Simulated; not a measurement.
# K3Te: one candidate structure

Aim: relax K3Te from this start, Cu3Au (L1_2) type (Pm-3m, No. 221), and see where it ends.

Program: an electronic-structure code. Level of theory: DFT PBE, scalar-relativistic, plane waves, PAW. These are calculated values, not measurements.

## Step 1: The starting structure

Symmetry: Pm-3m, No. 221, cubic system. The conventional cell has a = 5.187 Å, b = 5.187 Å, c = 5.187 Å, α = 90.00°, β = 90.00°, γ = 90.00°. K (site symmetry 4/mmm) is surrounded by 8 K at 3.67 Å and 4 Te at 3.67 Å. Te (site symmetry m-3m) is surrounded by 12 K at 3.67 Å.

As a file:

```cif
data_structure
_symmetry_space_group_name_H-M 'Pm-3m'
_symmetry_Int_Tables_number 221
_cell_length_a 5.1874
_cell_length_b 5.1874
_cell_length_c 5.1874
_cell_angle_alpha 90.000
_cell_angle_beta 90.000
_cell_angle_gamma 90.000
_cell_volume 139.59
loop_
_atom_site_label
_atom_site_type_symbol
_atom_site_symmetry_multiplicity
_atom_site_Wyckoff_symbol
_atom_site_fract_x
_atom_site_fract_y
_atom_site_fract_z
_atom_site_occupancy
K1 K 3 c 0.00000 0.50000 0.50000 1
Te1 Te 1 a 0.00000 0.00000 0.00000 1
```

This is candidate A: Cu3Au (L1_2) type (Pm-3m, No. 221).

## Step 2: A first look at the start (candidate A)

input.yaml

```yaml
crystal:
  lattice:
    - [5.1874487102, 0.0, 0.0]
    - [0.0, 5.1874487102, 0.0]
    - [0.0, 0.0, 5.1874487102]
  atoms:
    - { symbol: K, position: [0.0, 0.5, 0.5] }
    - { symbol: K, position: [0.5, 0.0, 0.5] }
    - { symbol: K, position: [0.5, 0.5, 0.0] }
    - { symbol: Te, position: [0.0, 0.0, 0.0] }
basis:
  ecutwfc: 420
kpoints:
  mp_grid: { grid: [4, 4, 4] }
hamiltonian:
  xc: pbe
scf:
  occupations: { method: gaussian, width: 0.1 }
  lower_state_search: "off"
output:
  forces: true
  stress: true
  eigenvalues: true
```

The run is started by

```
$ dft run input.yaml --threads 1 --pin off --max-ram 2560MiB --backend cpu --events-out ev --progress --plain --runs-dir out
```

Standard output, cut to the lines that bear on the results:

```text
[...]
SCF converged after 7 iterations
Free energy (F): -11595.404926 eV
[...]
E sigma→0 (E₀):  -11595.398390 eV
Entropy (-TS):   -0.013071 eV (-3.268 meV/atom)
Fermi energy:    6.950662 eV
[...]
--- Forces (eV/Å), atoms counted from 1 ---
  atom   1  K      0.00000000     0.00000000     0.00000000
  atom   2  K      0.00000000    -0.00000000     0.00000000
  atom   3  K      0.00000000     0.00000000    -0.00000000
  atom   4  Te     0.00000000     0.00000000     0.00000000
[...]
--- Stress (GPa, compression-positive) ---
        3.006078      -0.000000       0.000000
        0.000000       3.006078       0.000000
        0.000000       0.000000       3.006078
  P = ⅓ Tr σ = 3.0061 GPa (30.061 kbar)
--- Band table (eV; the first three rows and the last of 10) ---
  k-point 0: bands = ["-29.8632", "-29.8632", "-29.8632", "-29.8618", "-29.8618", "-25.2901", "-25.1982", "-25.1982", "-9.0082", "-9.0082", "-9.0082", "-8.6840", "-8.6840", "-8.6840", "-8.5670", "-8.5670", "-8.5670", "-4.2810", "4.5729", "4.5729", "4.5729", "5.3948", "7.8902", "7.8902", [...]
[...]
```

Run time: 2.5 s. Hardware: 1 thread of Arm Neoverse V1, shared host; peak memory 0.35 GiB.

The probe gives pressure 3.0 GPa, largest force 0.00 eV/Å, gap on this mesh none (metal). The gap decides the next run's mesh: 10×10×10 points.

## Step 3: Relaxing cell and atoms (candidate A)

input.yaml, as its differences from that of step 2:

```diff
@@ -13,3 +13,3 @@
 kpoints:
-  mp_grid: { grid: [4, 4, 4] }
+  mp_grid: { grid: [10, 10, 10] }
 hamiltonian:
@@ -18,3 +18,2 @@
   occupations: { method: gaussian, width: 0.1 }
-  lower_state_search: "off"
 output:
@@ -23 +22,6 @@
   eigenvalues: true
+relax:
+  adjacent_minimum: "off"
+  f_tol: 0.01
+  max_steps: 80
+  cell: { stress_tol: 0.05 }
```

The run is started by

```
$ dft run input.yaml --threads 1 --pin off --max-ram 2560MiB --backend cpu --events-out ev --progress --plain --runs-dir out
```

Standard output:

```text
Warning: RAYON_NUM_THREADS=1 ignored (pool sized by the plan → 1); use --threads N
Engine: dft, aarch64-unknown-linux-gnu
Pseudopotentials: kind: paw
Pseudopotential: K, paw, valence charge 9, recommended cutoff 420 eV (normal), K.paw
Pseudopotential: Te, paw, valence charge 16, recommended cutoff 420 eV (normal), Te.paw
Functional definition: PBE
  parameter kappa = 0.804
  parameter beta = 0.06672455060314922
  exchange = pbe_x(kappa = kappa, mu = beta*pi^2/3)
  correlation = pbe_c(beta = beta)
Crystal: 4 atoms, lattice volume = 139.592 Å³
Basis set: ecut = 420 eV, 2777 PW (Γ), exchange–correlation on 72×72×72 points (8 copies of the dense FFT grid, shifted against one another)
Bands: 26, of which v1, the nominal top of the filled ones, is band 22 counted from 1 (21 counted from 0)
Symmetry: 48 space group operations
Space group: Pm-3m (ITA 221), of the structure as read, at distance tolerance 5.2e-5 Å
k-points: 56 of 1000
Non-local potential: K, projectors of the file, l = 0: 3, l = 1: 2, l = 2: 2
Non-local potential: Te, projectors of the file, l = 0: 2, l = 1: 2, l = 2: 2, l = 3: 2
PAW form: soft (Blöchl's): semilocal exchange-correlation on the pseudo side does not see the compensation charge
PAW one-centre angular grid: K, 110 points (default); XC on 64 Gauss nodes
PAW one-centre angular grid: Te, 590 points (default); XC on 64 Gauss nodes
Initial density: superposition of atomic densities (neutral atoms: chi_scale 0, normalization atom), corrected by the library's trained network
Initial wavefunctions: pseudopotential atomic-orbital guess
Functional: x = pbe(κ = 0.804, μ = 0.2195149727645171), c = pbe(β = 0.06672455060314922)
SCF iter   1: F=—  HF=-11595.398132 eV  |F-HF|=—  |Δ(HF+E_count)|=         —  Δρ=1.28e-3  dr2=6.92e-3  ethr=1.77e-3  ⟨swp⟩=7.6  Hψ=6855  notcnv=0
preconditioner: auto → Kerker (q_TF=auto, 2.242 Å⁻¹)  [metal: Δε(μ)=0.017 eV  Ē_g=13.991 eV  σ=0.100 eV  W_gap=0.09  n_scr=26 (ndim 8)  ℏωp=16.3 eV  f_vac=0.000  D(μ)=3.01/eV (n_scr^D=18)]
SCF iter   2: F=—  HF=-11595.395800 eV  |F-HF|=—  |Δ(HF+E_count)|=   2.33e-3  Δρ=9.61e-4  dr2=4.07e-3  ethr=1.61e-5  ⟨swp⟩=2.5  Hψ=2908  notcnv=0
SCF iter   3: F=—  HF=-11595.395821 eV  |F-HF|=—  |Δ(HF+E_count)|=   2.11e-5  Δρ=5.12e-4  dr2=1.38e-3  ethr=9.46e-6  ⟨swp⟩=2.8  Hψ=2684  notcnv=0
SCF iter   4: F=—  HF=-11595.395660 eV  |F-HF|=—  |Δ(HF+E_count)|=   1.62e-4  Δρ=3.79e-4  dr2=3.58e-4  ethr=3.21e-6  ⟨swp⟩=2.0  Hψ=1655  notcnv=0
SCF iter   5: F=—  HF=-11595.395555 eV  |F-HF|=—  |Δ(HF+E_count)|=   1.05e-4  Δρ=1.11e-4  dr2=1.61e-5  ethr=8.32e-7  ⟨swp⟩=2.0  Hψ=2669  notcnv=0
SCF iter   6: F=—  HF=-11595.395512 eV  |F-HF|=—  |Δ(HF+E_count)|=   4.35e-5  Δρ=4.07e-5  dr2=2.95e-6  ethr=3.74e-8  ⟨swp⟩=2.9  Hψ=2262  notcnv=0
SCF iter   7: F=—  HF=-11595.395512 eV  |F-HF|=—  |Δ(HF+E_count)|=   3.38e-7  Δρ=1.90e-5  dr2=7.74e-7  ethr=6.87e-9  ⟨swp⟩=3.0  Hψ=2704  notcnv=0
SCF iter   8: F=-11595.395512 eV  HF=-11595.395512 eV  |F-HF|=9.43e-8  |Δ(HF+E_count)|=   1.32e-7  Δρ=5.67e-6  dr2=8.81e-8  ethr=2.33e-10  ⟨swp⟩=5.0  Hψ=7275  notcnv=0
SCF 1 converged in 8 iterations: F = -11595.395512 eV  dr2 = 8.81e-8
relax step   1: F+E_penalty+E_count = -11595.39551197 eV  Δ(F+E_penalty+E_count) = +0.000e0 eV  max|allowed force component| = 3.478e-29 eV/Å  Δτ_max = 0.0000 Å  P = +2.999 GPa  Ω = 139.592 Å³  (8 SCF iters, dr2 threshold 1.00e-7 eV, accepted)
Crystal: 4 atoms, lattice volume = 151.604 Å³
Basis set: ecut = 420 eV, 2945 PW (Γ), exchange–correlation on 72×72×72 points (8 copies of the dense FFT grid, shifted against one another)
Initial density: handed on by an earlier stage of this run
Initial wavefunctions: those handed on with the density
iter 1 solved again at ethr=7.98e-5 eV; its pass at ethr=3.10e-3 eV (dr2=3.43e-2 eV) is discarded
SCF iter   1: F=—  HF=-11595.571125 eV  |F-HF|=—  |Δ(HF+E_count)|=         —  Δρ=2.59e-3  dr2=3.72e-2  ethr=7.98e-5  ⟨swp⟩=1.0  Hψ=8059  notcnv=0
preconditioner: auto → Kerker (q_TF=auto, 2.211 Å⁻¹)  [metal: Δε(μ)=0.005 eV  Ē_g=4.517 eV  σ=0.100 eV  W_gap=0.03  n_scr=26 (ndim 8)  ℏωp=8.0 eV  f_vac=0.000  D(μ)=3.37/eV (n_scr^D=18)]
SCF iter   2: F=—  HF=-11595.564462 eV  |F-HF|=—  |Δ(HF+E_count)|=   6.66e-3  Δρ=1.55e-3  dr2=1.60e-2  ethr=7.98e-5  ⟨swp⟩=2.0  Hψ=1615  notcnv=0
SCF iter   3: F=—  HF=-11595.559883 eV  |F-HF|=—  |Δ(HF+E_count)|=   4.58e-3  Δρ=5.54e-4  dr2=2.12e-3  ethr=3.71e-5  ⟨swp⟩=2.0  Hψ=1676  notcnv=0
SCF iter   4: F=—  HF=-11595.559328 eV  |F-HF|=—  |Δ(HF+E_count)|=   5.55e-4  Δρ=2.83e-4  dr2=4.21e-4  ethr=4.93e-6  ⟨swp⟩=2.0  Hψ=1662  notcnv=0
SCF iter   5: F=—  HF=-11595.559227 eV  |F-HF|=—  |Δ(HF+E_count)|=   1.01e-4  Δρ=6.41e-5  dr2=7.88e-6  ethr=9.80e-7  ⟨swp⟩=3.0  Hψ=2684  notcnv=0
SCF iter   6: F=—  HF=-11595.559088 eV  |F-HF|=—  |Δ(HF+E_count)|=   1.39e-4  Δρ=1.88e-5  dr2=8.95e-7  ethr=1.83e-8  ⟨swp⟩=2.0  Hψ=1700  notcnv=0
SCF iter   7: F=-11595.559090 eV  HF=-11595.559090 eV  |F-HF|=7.09e-8  |Δ(HF+E_count)|=   1.17e-6  Δρ=5.78e-6  dr2=7.29e-8  ethr=9.30e-10  ⟨swp⟩=7.6  Hψ=6962  notcnv=0
SCF 2 converged in 7 iterations: F = -11595.559090 eV  dr2 = 7.29e-8
relax step   2: F+E_penalty+E_count = -11595.55908974 eV  Δ(F+E_penalty+E_count) = -1.636e-1 eV  max|allowed force component| = 4.240e-30 eV/Å  Δτ_max = 0.0000 Å  P = +1.474 GPa  Ω = 151.604 Å³  energy of the carried Pulay correction = -4.918e-4 eV  (7 SCF iters, dr2 threshold 4.00e-7 eV, accepted)
Crystal: 4 atoms, lattice volume = 165.345 Å³
Basis set: ecut = 420 eV, 3239 PW (Γ), exchange–correlation on 72×72×72 points (8 copies of the dense FFT grid, shifted against one another)
iter 1 solved again at ethr=1.00e-4 eV; its pass at ethr=3.10e-3 eV (dr2=4.30e-2 eV) is discarded
SCF iter   1: F=—  HF=-11595.645577 eV  |F-HF|=—  |Δ(HF+E_count)|=         —  Δρ=2.71e-3  dr2=4.60e-2  ethr=1.00e-4  ⟨swp⟩=1.0  Hψ=7957  notcnv=0
preconditioner: auto → Kerker (q_TF=auto, 2.180 Å⁻¹)  [metal: Δε(μ)=0.004 eV  Ē_g=4.295 eV  σ=0.100 eV  W_gap=0.03  n_scr=26 (ndim 8)  ℏωp=7.6 eV  f_vac=0.000  D(μ)=3.68/eV (n_scr^D=26)]
SCF iter   2: F=—  HF=-11595.637180 eV  |F-HF|=—  |Δ(HF+E_count)|=   8.40e-3  Δρ=1.56e-3  dr2=1.85e-2  ethr=1.00e-4  ⟨swp⟩=2.0  Hψ=1616  notcnv=0
SCF iter   3: F=—  HF=-11595.631972 eV  |F-HF|=—  |Δ(HF+E_count)|=   5.21e-3  Δρ=5.52e-4  dr2=2.36e-3  ethr=4.31e-5  ⟨swp⟩=2.0  Hψ=1666  notcnv=0
SCF iter   4: F=—  HF=-11595.631416 eV  |F-HF|=—  |Δ(HF+E_count)|=   5.57e-4  Δρ=3.03e-4  dr2=5.64e-4  ethr=5.48e-6  ⟨swp⟩=2.0  Hψ=1673  notcnv=0
SCF iter   5: F=—  HF=-11595.631274 eV  |F-HF|=—  |Δ(HF+E_count)|=   1.42e-4  Δρ=7.53e-5  dr2=1.37e-5  ethr=1.31e-6  ⟨swp⟩=3.0  Hψ=2703  notcnv=0
SCF iter   6: F=—  HF=-11595.631080 eV  |F-HF|=—  |Δ(HF+E_count)|=   1.94e-4  Δρ=2.15e-5  dr2=1.42e-6  ethr=3.19e-8  ⟨swp⟩=2.0  Hψ=1682  notcnv=0
SCF iter   7: F=-11595.631082 eV  HF=-11595.631082 eV  |F-HF|=1.34e-7  |Δ(HF+E_count)|=   1.62e-6  Δρ=6.91e-6  dr2=1.13e-7  ethr=9.30e-10  ⟨swp⟩=8.0  Hψ=7127  notcnv=0
SCF 3 converged in 7 iterations: F = -11595.631082 eV  dr2 = 1.13e-7
relax step   3: F+E_penalty+E_count = -11595.63108188 eV  Δ(F+E_penalty+E_count) = -7.199e-2 eV  max|allowed force component| = 1.476e-29 eV/Å  Δτ_max = 0.0000 Å  P = +0.295 GPa  Ω = 165.345 Å³  energy of the carried Pulay correction = -1.007e-3 eV  (7 SCF iters, dr2 threshold 4.00e-7 eV, accepted)
Crystal: 4 atoms, lattice volume = 171.531 Å³
Basis set: ecut = 420 eV, 3407 PW (Γ), exchange–correlation on 72×72×72 points (8 copies of the dense FFT grid, shifted against one another)
iter 1 solved again at ethr=1.86e-5 eV; its pass at ethr=3.10e-3 eV (dr2=8.00e-3 eV) is discarded
SCF iter   1: F=—  HF=-11595.637089 eV  |F-HF|=—  |Δ(HF+E_count)|=         —  Δρ=1.13e-3  dr2=8.41e-3  ethr=1.86e-5  ⟨swp⟩=1.1  Hψ=7792  notcnv=0
preconditioner: auto → Kerker (q_TF=auto, 2.166 Å⁻¹)  [metal: Δε(μ)=0.006 eV  Ē_g=4.120 eV  σ=0.100 eV  W_gap=0.03  n_scr=26 (ndim 8)  ℏωp=7.5 eV  f_vac=0.000  D(μ)=3.90/eV (n_scr^D=26)]
SCF iter   2: F=—  HF=-11595.635542 eV  |F-HF|=—  |Δ(HF+E_count)|=   1.55e-3  Δρ=6.39e-4  dr2=3.24e-3  ethr=1.86e-5  ⟨swp⟩=2.0  Hψ=1617  notcnv=0
SCF iter   3: F=—  HF=-11595.634643 eV  |F-HF|=—  |Δ(HF+E_count)|=   8.99e-4  Δρ=2.20e-4  dr2=3.81e-4  ethr=7.53e-6  ⟨swp⟩=2.0  Hψ=1665  notcnv=0
SCF iter   4: F=—  HF=-11595.634558 eV  |F-HF|=—  |Δ(HF+E_count)|=   8.43e-5  Δρ=1.22e-4  dr2=9.95e-5  ethr=8.87e-7  ⟨swp⟩=2.0  Hψ=1670  notcnv=0
SCF iter   5: F=—  HF=-11595.634371 eV  |F-HF|=—  |Δ(HF+E_count)|=   1.87e-4  Δρ=3.22e-5  dr2=3.02e-6  ethr=2.31e-7  ⟨swp⟩=2.2  Hψ=1908  notcnv=0
SCF iter   6: F=—  HF=-11595.634373 eV  |F-HF|=—  |Δ(HF+E_count)|=   1.57e-6  Δρ=9.68e-6  dr2=2.99e-7  ethr=7.02e-9  ⟨swp⟩=2.1  Hψ=2182  notcnv=0
SCF iter   7: F=-11595.634373 eV  HF=-11595.634373 eV  |F-HF|=2.00e-8  |Δ(HF+E_count)|=   2.66e-7  Δρ=3.56e-6  dr2=2.61e-8  ethr=5.07e-10  ⟨swp⟩=7.0  Hψ=6652  notcnv=0
SCF 4 converged in 7 iterations: F = -11595.634373 eV  dr2 = 2.61e-8
relax step   4: F+E_penalty+E_count = -11595.63437324 eV  Δ(F+E_penalty+E_count) = -3.291e-3 eV  max|allowed force component| = 2.722e-29 eV/Å  Δτ_max = 0.0000 Å  P = -0.103 GPa  Ω = 171.531 Å³  energy of the carried Pulay correction = -1.224e-3 eV  (7 SCF iters, dr2 threshold 2.18e-7 eV, accepted)
Crystal: 4 atoms, lattice volume = 169.892 Å³
Basis set: ecut = 420 eV, 3287 PW (Γ), exchange–correlation on 72×72×72 points (8 copies of the dense FFT grid, shifted against one another)
iter 1 solved again at ethr=1.15e-6 eV; its pass at ethr=3.10e-3 eV (dr2=4.93e-4 eV) is discarded
SCF iter   1: F=—  HF=-11595.635322 eV  |F-HF|=—  |Δ(HF+E_count)|=         —  Δρ=2.94e-4  dr2=5.57e-4  ethr=1.15e-6  ⟨swp⟩=2.0  Hψ=7779  notcnv=0
preconditioner: auto → Kerker (q_TF=auto, 2.170 Å⁻¹)  [metal: Δε(μ)=0.001 eV  Ē_g=4.080 eV  σ=0.100 eV  W_gap=0.00  n_scr=26 (ndim 8)  ℏωp=7.5 eV  f_vac=0.000  D(μ)=3.97/eV (n_scr^D=26)]
SCF iter   2: F=—  HF=-11595.635219 eV  |F-HF|=—  |Δ(HF+E_count)|=   1.03e-4  Δρ=1.64e-4  dr2=2.09e-4  ethr=1.15e-6  ⟨swp⟩=2.0  Hψ=1631  notcnv=0
SCF iter   3: F=—  HF=-11595.635162 eV  |F-HF|=—  |Δ(HF+E_count)|=   5.75e-5  Δρ=5.74e-5  dr2=2.55e-5  ethr=4.85e-7  ⟨swp⟩=2.0  Hψ=1665  notcnv=0
SCF iter   4: F=—  HF=-11595.634978 eV  |F-HF|=—  |Δ(HF+E_count)|=   1.84e-4  Δρ=3.23e-5  dr2=6.68e-6  ethr=5.94e-8  ⟨swp⟩=2.0  Hψ=1693  notcnv=0
SCF iter   5: F=—  HF=-11595.634976 eV  |F-HF|=—  |Δ(HF+E_count)|=   1.79e-6  Δρ=8.23e-6  dr2=2.05e-7  ethr=1.55e-8  ⟨swp⟩=2.9  Hψ=2644  notcnv=0
SCF iter   6: F=-11595.634977 eV  HF=-11595.634976 eV  |F-HF|=1.88e-8  |Δ(HF+E_count)|=   8.80e-8  Δρ=2.53e-6  dr2=1.95e-8  ethr=6.13e-11  ⟨swp⟩=4.6  Hψ=6351  notcnv=0
SCF 5 converged in 6 iterations: F = -11595.634977 eV  dr2 = 1.95e-8
relax step   5: F+E_penalty+E_count = -11595.63497651 eV  Δ(F+E_penalty+E_count) = -6.033e-4 eV  max|allowed force component| = 4.615e-29 eV/Å  Δτ_max = 0.0000 Å  P = -0.003 GPa  Ω = 169.892 Å³  energy of the carried Pulay correction = -1.168e-3 eV  (6 SCF iters, dr2 threshold 2.64e-8 eV, accepted)
Basis set: ecut = 420 eV, 3287 PW (Γ), exchange–correlation on 80×80×80 points (8 copies of the dense FFT grid, shifted against one another)
Initial wavefunctions: pseudopotential atomic-orbital guess (no wavefunctions were taken with the density)
iter 1 solved again at ethr=2.82e-7 eV; its pass at ethr=3.10e-3 eV (dr2=1.21e-4 eV) is discarded
SCF iter   1: F=—  HF=-11595.634068 eV  |F-HF|=—  |Δ(HF+E_count)|=         —  Δρ=2.24e-4  dr2=2.66e-6  ethr=2.82e-7  ⟨swp⟩=3.7  Hψ=11097  notcnv=0
preconditioner: auto → Kerker (q_TF=auto, 2.170 Å⁻¹)  [metal: Δε(μ)=0.003 eV  Ē_g=4.094 eV  σ=0.100 eV  W_gap=0.02  n_scr=26 (ndim 8)  ℏωp=7.5 eV  f_vac=0.000  D(μ)=3.95/eV (n_scr^D=26)]
SCF iter   2: F=—  HF=-11595.635645 eV  |F-HF|=—  |Δ(HF+E_count)|=   1.58e-3  Δρ=1.14e-4  dr2=6.33e-7  ethr=6.19e-9  ⟨swp⟩=2.0  Hψ=2676  notcnv=0
SCF iter   3: F=—  HF=-11595.636144 eV  |F-HF|=—  |Δ(HF+E_count)|=   4.99e-4  Δρ=1.28e-5  dr2=1.87e-8  ethr=1.47e-9  ⟨swp⟩=2.0  Hψ=2675  notcnv=0
SCF iter   4: F=—  HF=-11595.636149 eV  |F-HF|=—  |Δ(HF+E_count)|=   5.68e-6  Δρ=9.86e-7  dr2=1.98e-9  ethr=4.35e-11  ⟨swp⟩=2.0  Hψ=2121  notcnv=0
SCF iter   5: F=—  HF=-11595.636149 eV  |F-HF|=—  |Δ(HF+E_count)|=   1.65e-8  Δρ=2.87e-7  dr2=2.88e-10  ethr=4.60e-12  ⟨swp⟩=2.0  Hψ=1664  notcnv=0
SCF iter   6: F=-11595.636149 eV  HF=-11595.636149 eV  |F-HF|=3.82e-11  |Δ(HF+E_count)|=  3.15e-10  Δρ=1.12e-7  dr2=3.84e-11  ethr=1.00e-12  ⟨swp⟩=3.7  Hψ=5951  notcnv=0
SCF 6 converged in 6 iterations: F = -11595.636149 eV  dr2 = 3.84e-11
relax step   6: F+E_penalty+E_count = -11595.63614943 eV  Δ(F+E_penalty+E_count) = -1.173e-3 eV  max|allowed force component| = 7.994e-29 eV/Å  Δτ_max = 0.0000 Å  P = +0.003 GPa  Ω = 169.892 Å³  stress off target by 3.44e-3 GPa  SCF on the basis re-selected at this cell (its energy is not comparable with the rows above)  (6 SCF iters)
basis re-selected at this cell: Δ(F+E_penalty+E_count) = -1.173e-3 eV, ΔP = +0.007 GPa vs the last step (what re-selecting the basis moved, of the pressure what is left beyond the Pulay correction that the steps carried, after the strain that the cell walked since its last selection, with what the two solves' SCF thresholds leave and, on support functions, any second-order correction that the steps lacked; it is no measure of the basis error at this ecutwfc). The dense FFT grid was sized anew with the basis: this SCF ran on 40×40×40 points, the steps before it on 36×36×36, so part of this shift can come from that change (see relax.cell in the input reference). This SCF's stress stands 3.44e-3 GPa from its target on what of the cell is left free (relax.cell.stress_tol is 5.00e-2 GPa) and its largest allowed force component is 7.99e-29 eV/Å (relax.f_tol is 1.00e-2 eV/Å): within both
SCF converged after 6 iterations
Free energy (F): -11595.636149 eV
Harris-Foulkes:  -11595.636149 eV  (|F-HF|=3.82e-11)
Internal energy: -11595.616415 eV  (E = F + TS)
E sigma→0 (E₀):  -11595.626282 eV
Entropy (-TS):   -0.019735 eV (-4.934 meV/atom)
Fermi energy:    5.081133 eV
--- Per-component energies (eV) ---
  E_band       = -653.234915
  E_kinetic    = 940.752430
  E_local      = -3472.691580  (includes V_loc(G=0)·N_el)
  E_nonlocal   = -271.273334
  E_hartree    = 1607.557570
  E_xc         = -528.668740
  E_vxc        = -597.356004  (∫ρ·V_xc dr)
  E_paw        = -7008.494099  (= ΣΔE_a)
  E_vpaw       = -467.781459  (= ΣTr[D̂ρ^β])
  E_aug_tail   = -0.000170  (compensation charges beyond the density's cutoff)
  E_ewald      = -2862.798491
  E_smearing   = -0.019735  (= −TS)
  E_closure    = 0.000000  (closes the sum)
  Σ components = -11595.636149   (vs F -11595.636149, Δ=0.00e0)
--- Forces (eV/Å), atoms counted from 1 ---
  atom   1  K     -0.00000000    -0.00000000     0.00000000
  atom   2  K      0.00000000    -0.00000000    -0.00000000
  atom   3  K     -0.00000000     0.00000000     0.00000000
  atom   4  Te    -0.00000000     0.00000000    -0.00000000
  max |Σ_I F_I| component: 6.73e-29 eV/Å
--- Stress (GPa, compression-positive) ---
        0.003435       0.000000       0.000000
        0.000000       0.003435      -0.000000
        0.000000      -0.000000       0.003435
  P = ⅓ Tr σ = 0.0034 GPa (0.034 kbar)
--- Band table (eV; the first three rows and the last of 56) ---
  k-point 0: bands = ["-31.2971", "-31.2971", "-31.2971", "-31.2964", "-31.2964", "-27.0034", "-26.9615", "-26.9615", "-10.6278", "-10.6278", "-10.6278", "-10.4259", "-10.4259", "-10.4259", "-10.3722", "-10.3722", "-10.3722", "-5.4784", "3.1671", "3.1671", "3.1671", "3.6357", "6.5146", "6.5146", "7.0122", "7.7077"]
  k-point 1: bands = ["-31.2971", "-31.2971", "-31.2971", "-31.2964", "-31.2964", "-27.0025", "-26.9624", "-26.9615", "-10.6244", "-10.6244", "-10.6230", "-10.4271", "-10.4271", "-10.4264", "-10.3796", "-10.3744", "-10.3744", "-5.4708", "2.9424", "3.1597", "3.1597", "3.8401", "6.5716", "6.6361", "7.0452", "7.7239"]
  k-point 2: bands = ["-31.2971", "-31.2971", "-31.2971", "-31.2964", "-31.2964", "-26.9999", "-26.9650", "-26.9614", "-10.6149", "-10.6149", "-10.6085", "-10.4311", "-10.4311", "-10.4278", "-10.4005", "-10.3800", "-10.3800", "-5.4509", "2.5948", "3.1403", "3.1403", "4.1702", "6.7202", "6.7344", "7.3297", "7.7669"]
  k-point 55: bands = ["-31.2971", "-31.2971", "-31.2971", "-31.2963", "-31.2963", "-26.9751", "-26.9751", "-26.9751", "-10.7589", "-10.5672", "-10.5672", "-10.5672", "-10.4170", "-10.4170", "-10.3437", "-10.3437", "-10.3437", "-5.3783", "2.7188", "2.7188", "2.7188", "5.8894", "5.8894", "5.8894", "6.2049", "8.5677"]
--- Relaxed structure (5 steps of the walk, 5 accepted, 1 SCFs on fresh bases) ---
  F+E_penalty+E_count = -11595.63614943 eV   max|allowed force component| = 7.994e-29 eV/Å   (the final SCF, on the basis selected at the relaxed cell)
  cell:  # Å, volume = 169.8918 Å³
    - [5.538483185802115, -5.451786066533659e-34, 1.2839532962581572e-34]
    - [-4.167832770275502e-34, 5.538483185802115, 2.246918268451775e-34]
    - [6.419766481290786e-35, 2.246918268451775e-34, 5.538483185802115]
  atoms:
    - { symbol: K, position: [-3.5579780475680317e-35, 0.5000000000000001, 0.5000000000000001] }
    - { symbol: K, position: [0.5000000000000001, 7.734734886637052e-37, 0.5000000000000001] }
    - { symbol: K, position: [0.5000000000000001, 0.5000000000000001, -3.0938939544248135e-36] }
    - { symbol: Te, position: [-1.0828628839837197e-35, -7.734734886186902e-37, -3.093893954343213e-36] }
```

Run time: 77 s. Hardware: 1 thread of Arm Neoverse V1, shared host; peak memory 0.5 GiB.

The steps of the relaxation:

```
step  energy from step 1 (eV/cell)  largest force component (eV/Å)  pressure (GPa)  volume (Å³)
   1                        0.0000                          0.0000            3.00       139.59
   2                       -0.1636                          0.0000            1.47       151.60
   3                       -0.2356                          0.0000            0.30       165.35
   4                       -0.2389                          0.0000           -0.10       171.53
   5                       -0.2395                          0.0000            0.00       169.89
   6                       -0.2406                          0.0000            0.00       169.89
```

Step 1 is the start. Step 6 repeats the geometry before it on a plane-wave basis chosen anew for that cell, so its energy need not be comparable with the rows above.

|  | before | after | change |
| --- | --- | --- | --- |
| a (Å) | 5.187 | 5.538 | +6.8 % |
| b (Å) | 5.187 | 5.538 | +6.8 % |
| c (Å) | 5.187 | 5.538 | +6.8 % |
| volume (Å³/atom) | 34.90 | 42.47 | +21.7 % |
| shortest distance (Å) | 3.668 | 3.916 | +6.8 % |
| space group (0.01 Å) | Pm-3m | Pm-3m | same |

The run keeps the 48 symmetry operations of the start, so it could not have lowered the symmetry.

(Part 1 of 2 ends here.)
